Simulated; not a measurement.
**Si4H2C4 slab: relaxing the atoms and phonons**

The task, for Si4H2C4 slab: 3 runs in a chain (relaxing the atoms and phonons).

Method: DFT PBE, scalar-relativistic, plane waves, PAW, and further levels as typed in the inputs.

**1. The system as given**

The structure is trigonal, space group P3m1 (No. 156). Conventional cell: a = 3.080 Å, b = 3.080 Å, c = 25.790 Å, α = 90.00°, β = 90.00°, γ = 120.00°. C (site symmetry 3m) has 1 H at 1.10 Å as nearest neighbours. Si (site symmetry 3m) has 4 C at 1.89 Å as nearest neighbours. C (site symmetry 3m) has 4 Si at 1.89 Å as nearest neighbours. Around Si (site symmetry 3m) lie 1 H at 1.50 Å. Only part of the 10 independent sites is listed.

Structure file:

```cif
data_structure
_symmetry_space_group_name_H-M 'P 1'
_symmetry_Int_Tables_number 1
_cell_length_a 3.0800
_cell_length_b 3.0800
_cell_length_c 25.7900
_cell_angle_alpha 90.000
_cell_angle_beta 90.000
_cell_angle_gamma 120.000
_cell_volume 211.88
loop_
_atom_site_label
_atom_site_type_symbol
_atom_site_fract_x
_atom_site_fract_y
_atom_site_fract_z
_atom_site_occupancy
C1 C 0.00000 0.00000 0.33346 1
Si1 Si 0.33333 0.66667 0.35789 1
C2 C 0.33333 0.66667 0.43117 1
Si2 Si 0.66667 0.33333 0.45560 1
C3 C 0.66667 0.33333 0.52889 1
Si3 Si 0.33333 0.66667 0.55332 1
C4 C 0.33333 0.66667 0.62660 1
Si4 Si 0.00000 0.00000 0.65103 1
H1 H 0.00000 0.00000 0.70919 1
H2 H 0.00000 0.00000 0.29081 1
```

**2. Relaxing the atoms: Si4H2C4 slab, no spin**

Input file input.yaml:

```yaml
crystal:
  lattice:
    - [3.08, 0.0, 0.0]
    - [-1.54, 2.6673582437, 0.0]
    - [0.0, 0.0, 25.79]
  atoms:
    - { symbol: C, position: [0.0, 0.0, 0.3334625824] }
    - { symbol: Si, position: [0.3333333333, 0.6666666667, 0.3578906553] }
    - { symbol: C, position: [0.3333333333, 0.6666666667, 0.431174874] }
    - { symbol: Si, position: [0.6666666667, 0.3333333333, 0.4556029469] }
    - { symbol: C, position: [0.6666666667, 0.3333333333, 0.5288871656] }
    - { symbol: Si, position: [0.3333333333, 0.6666666667, 0.5533152385] }
    - { symbol: C, position: [0.3333333333, 0.6666666667, 0.6265994572] }
    - { symbol: Si, position: [0.0, 0.0, 0.6510275301] }
    - { symbol: H, position: [0.0, 0.0, 0.7091896084] }
    - { symbol: H, position: [0.0, 0.0, 0.2908103916] }
scf:
  occupations: { method: gaussian, width: 0.02 }
output:
  forces: true
hamiltonian:
  xc: pbe
kpoints:
  mp_grid: { grid: [6, 6, 1] }
efield:
  axis: 3
  dipole_correction: true
relax:
  f_tol: 0.005
  max_steps: 80
  constraints: [{ sites: [0, 9, 1] }]
```

Command:

```console
$ dft run input.yaml --threads 8 --pin off --max-ram 14336MiB --backend cpu --events-out ev --progress --plain --runs-dir out
```

The log of the run (excerpt; [...] marks lines left out):

```text
Warning: RAYON_NUM_THREADS=8 ignored (pool sized by the plan → 8); use --threads N
[...]
Pseudopotentials: kind: paw
Pseudopotential: C, paw, valence charge 4, recommended cutoff 420 eV (normal), C.paw
Pseudopotential: Si, paw, valence charge 4, recommended cutoff 420 eV (normal), Si.paw
Pseudopotential: H, paw, valence charge 1, recommended cutoff 420 eV (normal), H.paw
Functional definition: PBE
[...]
Crystal: 10 atoms, lattice volume = 211.877 Å³
Basis set: ecut = 420 eV, 4131 PW (Γ), exchange–correlation on 48×48×360 points (8 copies of the dense FFT grid, shifted against one another)
Bands: 27, of which v1, the nominal top of the filled ones, is band 17 counted from 1 (16 counted from 0)
Symmetry: 6 space group operations
Space group: P3m1 (ITA 156), of the structure as read, at distance tolerance 6.0e-5 Å
k-points: 7 of 36 (time reversal used)
[...]
SCF iter   1: F=—  HF=-3580.454831 eV  |F-HF|=—  |Δ(HF+E_count)|=         —  Δρ=3.49e-3  dr2=1.84e-1  ethr=1.77e-3  p=-0.078 e·Å  D=-6.65e-2 V/Å  ΔV_dip=1.72 eV  dr2_dipole=6.93e-3  V_vac-E_F(+/−)=4.22/2.50 eV  ⟨swp⟩=8.3  Hψ=1192  notcnv=0  defer=5
[...]
relax step   1: F+E_penalty+E_count = -3580.42499735 eV  Δ(F+E_penalty+E_count) = +0.000e0 eV  max|allowed force component| = 1.659e-1 eV/Å  Δτ_max = 0.0000 Å  (9 SCF iters, dr2 threshold 6.25e-7 eV, accepted)
[...]
--- Forces (eV/Å), atoms counted from 1 ---
  atom   1  C     -0.00000000    -0.00000000     0.66632146
  atom   2  Si     0.00000000     0.00000000    -0.56899100
  atom   3  C      0.00000000    -0.00000000    -0.00031061
  atom   4  Si     0.00000000     0.00000000     0.00014342
  atom   5  C     -0.00000000     0.00000000     0.00022609
  atom   6  Si     0.00000000    -0.00000000     0.00046682
  atom   7  C      0.00000000     0.00000000    -0.00056427
  atom   8  Si     0.00000000    -0.00000000     0.00035604
[...]
--- Band table (eV; the first three rows and the last of 7) ---
[... band rows left out ...]
[...]
--- Relaxed structure (5 steps of the walk, 5 accepted, 0 SCFs on fresh bases) ---
  F+E_penalty+E_count = -3580.42781584 eV   max|allowed force component| = 5.643e-4 eV/Å
  atoms:
    - { symbol: C, position: [-1.480297366145334e-17, -2.3684757860264046e-17, 0.33346258239999993] }
    - { symbol: Si, position: [0.33333333333333326, 0.6666666666666665, 0.35789065529999997] }
    - { symbol: C, position: [0.33333333333333326, 0.6666666666666665, 0.4312352574249695] }
    - { symbol: Si, position: [0.6666666666666666, 0.33333333333333326, 0.4560591450930468] }
    - { symbol: C, position: [0.6666666666666666, 0.33333333333333326, 0.5297295624558449] }
    - { symbol: Si, position: [0.33333333333333326, 0.6666666666666665, 0.5543182579441366] }
    - { symbol: C, position: [0.33333333333333326, 0.6666666666666665, 0.6278013949182372] }
    - { symbol: Si, position: [-1.4802973661453342e-17, -2.3684757860264055e-17, 0.6519746982388601] }
    - { symbol: H, position: [-1.4802973661453342e-17, -2.3684757860264055e-17, 0.7101537586119516] }
    - { symbol: H, position: [-1.480297366145334e-17, -2.3684757860264046e-17, 0.29081039159999994] }
```

Wall time 3.6 s (8 threads of AMD EPYC 7R43 (Zen 3), shared host); peak memory 0.56 GiB.

Step by step:

```
step  energy from step 1 (eV/cell)  largest force component (eV/Å)
   1                        0.0000                          0.1659
   2                       -0.0026                          0.0694
   3                       -0.0028                          0.0251
   4                       -0.0028                          0.0006
   5                       -0.0028                          0.0006
```

Step 1 is the start.

The cell repeats along c, and a dipole correction in the vacuum removes the field between the copies.

Atoms 1, 10, 2 (counted from 1; the input counts from 0) are held at their places.

**3. Relaxing the atoms: HSE06**

It takes the final geometry of step 2.

Input file input.yaml:

```yaml
crystal:
  lattice:
    - [3.08, 0.0, 0.0]
    - [-1.54, 2.6673582437, 0.0]
    - [0.0, 0.0, 25.79]
  atoms:
    - { symbol: C, position: [0.0, 0.0, 0.3334625824] }
    - { symbol: Si, position: [0.3333333333, 0.6666666667, 0.3578906553] }
    - { symbol: C, position: [0.3333333333, 0.6666666667, 0.4312352574] }
    - { symbol: Si, position: [0.6666666667, 0.3333333333, 0.4560591451] }
    - { symbol: C, position: [0.6666666667, 0.3333333333, 0.5297295625] }
    - { symbol: Si, position: [0.3333333333, 0.6666666667, 0.5543182579] }
    - { symbol: C, position: [0.3333333333, 0.6666666667, 0.6278013949] }
    - { symbol: Si, position: [0.0, 0.0, 0.6519746982] }
    - { symbol: H, position: [0.0, 0.0, 0.7101537586] }
    - { symbol: H, position: [0.0, 0.0, 0.2908103916] }
scf:
  occupations: { method: gaussian, width: 0.02 }
output:
  forces: true
hamiltonian:
  xc: hse06
kpoints:
  mp_grid: { grid: [6, 6, 1] }
efield:
  axis: 3
  dipole_correction: true
relax:
  f_tol: 0.005
  max_steps: 25
  constraints: [{ sites: [0, 9, 1] }]
```

Command:

```console
$ dft run input.yaml --threads 8 --pin off --max-ram 14336MiB --backend cpu --events-out ev --progress --plain --runs-dir out
```

The log of the run (excerpt; [...] marks lines left out):

```text
Warning: RAYON_NUM_THREADS=8 ignored (pool sized by the plan → 8); use --threads N
[...]
[... 4 set-up lines as earlier in the session ...]
Functional definition: HSE06
[...]
Crystal: 10 atoms, lattice volume = 211.877 Å³
Basis set: ecut = 420 eV, 4131 PW (Γ), exchange–correlation on 48×48×360 points (8 copies of the dense FFT grid, shifted against one another)
Bands: 27, of which v1, the nominal top of the filled ones, is band 17 counted from 1 (16 counted from 0)
[... 2 set-up lines as earlier in the session ...]
k-points: 7 of 36 (time reversal used)
[...]
  F+E_penalty+E_count = -3583.01175888 eV   max|allowed force component| = 2.097e-3 eV/Å
  atoms:
    - { symbol: C, position: [-1.480297366145334e-17, -2.3684757860264046e-17, 0.33346258239999993] }
    - { symbol: Si, position: [0.33333333333333326, 0.6666666666666665, 0.35789065529999997] }
    - { symbol: C, position: [0.33333333333333326, 0.6666666666666665, 0.43079742136785903] }
    - { symbol: Si, position: [0.6666666666666666, 0.33333333333333326, 0.455250684861051] }
    - { symbol: C, position: [0.6666666666666666, 0.33333333333333326, 0.5284657913818617] }
    - { symbol: Si, position: [0.33333333333333326, 0.6666666666666665, 0.5526661294957621] }
    - { symbol: C, position: [0.33333333333333326, 0.6666666666666665, 0.6256948123675702] }
    - { symbol: Si, position: [-1.480297366145336e-17, -2.368475786026409e-17, 0.6495062167858039] }
    - { symbol: H, position: [-1.480297366145336e-17, -2.368475786026409e-17, 0.7073113064899411] }
    - { symbol: H, position: [-1.480297366145334e-17, -2.3684757860264046e-17, 0.29081039159999994] }
```

It took 50 s on 8 threads of AMD EPYC 7R43 (Zen 3), shared host; peak memory 2.3 GiB.

Relaxation path:

```csv
step,E - E(step 1) (eV/cell),largest force component (eV/Å)
1,0.0000,0.1650
2,-0.0079,0.0913
3,-0.0085,0.0357
4,-0.0085,0.0019
5,-0.0085,0.0021
```

Step 1 is the start.

**4. Phonons**

It takes the final geometry of step 3.

Input file input.yaml:

```yaml
crystal:
  lattice:
    - [3.08, 0.0, 0.0]
    - [-1.54, 2.6673582437, 0.0]
    - [0.0, 0.0, 25.79]
  atoms:
    - { symbol: C, position: [0.0, 0.0, 0.3334625824] }
    - { symbol: Si, position: [0.3333333333, 0.6666666667, 0.3578906553] }
    - { symbol: C, position: [0.3333333333, 0.6666666667, 0.4307974214] }
    - { symbol: Si, position: [0.6666666667, 0.3333333333, 0.4552506849] }
    - { symbol: C, position: [0.6666666667, 0.3333333333, 0.5284657914] }
    - { symbol: Si, position: [0.3333333333, 0.6666666667, 0.5526661295] }
    - { symbol: C, position: [0.3333333333, 0.6666666667, 0.6256948124] }
    - { symbol: Si, position: [0.0, 0.0, 0.6495062168] }
    - { symbol: H, position: [0.0, 0.0, 0.7073113065] }
    - { symbol: H, position: [0.0, 0.0, 0.2908103916] }
scf:
  occupations: { method: gaussian, width: 0.02 }
output: {}
hamiltonian:
  xc: hse06
kpoints:
  mp_grid: { grid: [6, 6, 1] }
efield:
  axis: 3
  dipole_correction: true
phonons:
  method: fd
  supercell: [1, 1, 1]
  amplitude: 0.015
  rigid_motions: translations
  displaced_sites: [7, 8]
```

Command:

```console
$ dft run input.yaml --threads 8 --pin off --max-ram 14336MiB --backend cpu --events-out ev --progress --plain --runs-dir out
```

The log of the run (excerpt; [...] marks lines left out):

```text
Warning: RAYON_NUM_THREADS=8 ignored (pool sized by the plan → 8); use --threads N
[...]
[... 5 set-up lines as earlier in the session ...]
[...]
Crystal: 10 atoms, lattice volume = 211.877 Å³
Basis set: ecut = 420 eV, 4131 PW (Γ), exchange–correlation on 72×72×540 points (27 copies of the dense FFT grid, shifted against one another)
Bands: 27, of which v1, the nominal top of the filled ones, is band 17 counted from 1 (16 counted from 0)
[... 1 set-up line as earlier in the session ...]
k-points: 7 of 36 (time reversal used)
[...]
  symmetry images taken by strict's conditions (phonons.symmetry_images: auto; settled by no image being taken that strict refuses)
  force constants formed among 2 of 10 sites (Si 7, H 8); the other 8 at rest. The modes move the named sites alone.
  the frequencies, the zero-point energy and the sums are of the block with the acoustic sum rule laid on its rows. Row sums over every site: 7.5e-4 eV/Å² at the most
  transpose residual: 5.7e-5 eV/Å²
  largest component of a force at the reference: 1.5e-3 eV/Å on a named site, 8.1e-1 eV/Å on a site at rest
  frequencies among the named sites at Γ of the cell (cm⁻¹): 423.23 423.88 423.88 765.75 765.75 2209.37
  unstable modes among the named sites: 0
  frequencies as built, with no sum rule (cm⁻¹): 423.22 423.88 423.88 765.75 765.75 2209.37
  zero-point energy: 0.310696 eV/cell   skipped modes (ω ≤ 0): 0
  not written: the harmonic force-constant file, the file of eigenvectors (these modes' are written with the force constants), the density of states and the dispersion, which are of every site
```

Run time: 1.9 min. Hardware: 8 threads of AMD EPYC 7R43 (Zen 3), shared host; peak memory 3.2 GiB.

**5. The runs side by side**

| step | level | energy (eV) | gap on the mesh (eV) | time |
| --- | --- | --- | --- | --- |
| 2 | PBE | -3580.428 | 2.46 | 3.6 s |
| 3 | HSE06 | -3583.012 | 3.42 | 50 s |

Totals of different systems or levels have different zeros; only balanced differences at one level mean anything.

| quantity | value |
| --- | --- |
| local modes (step 4) | 423, 424, 424, 766, 766, 2209 cm⁻¹ |

The modes of step 4 move 2 of the 10 atoms alone, the rest held, so they are local, harmonic estimates and the soft ones are least sound.
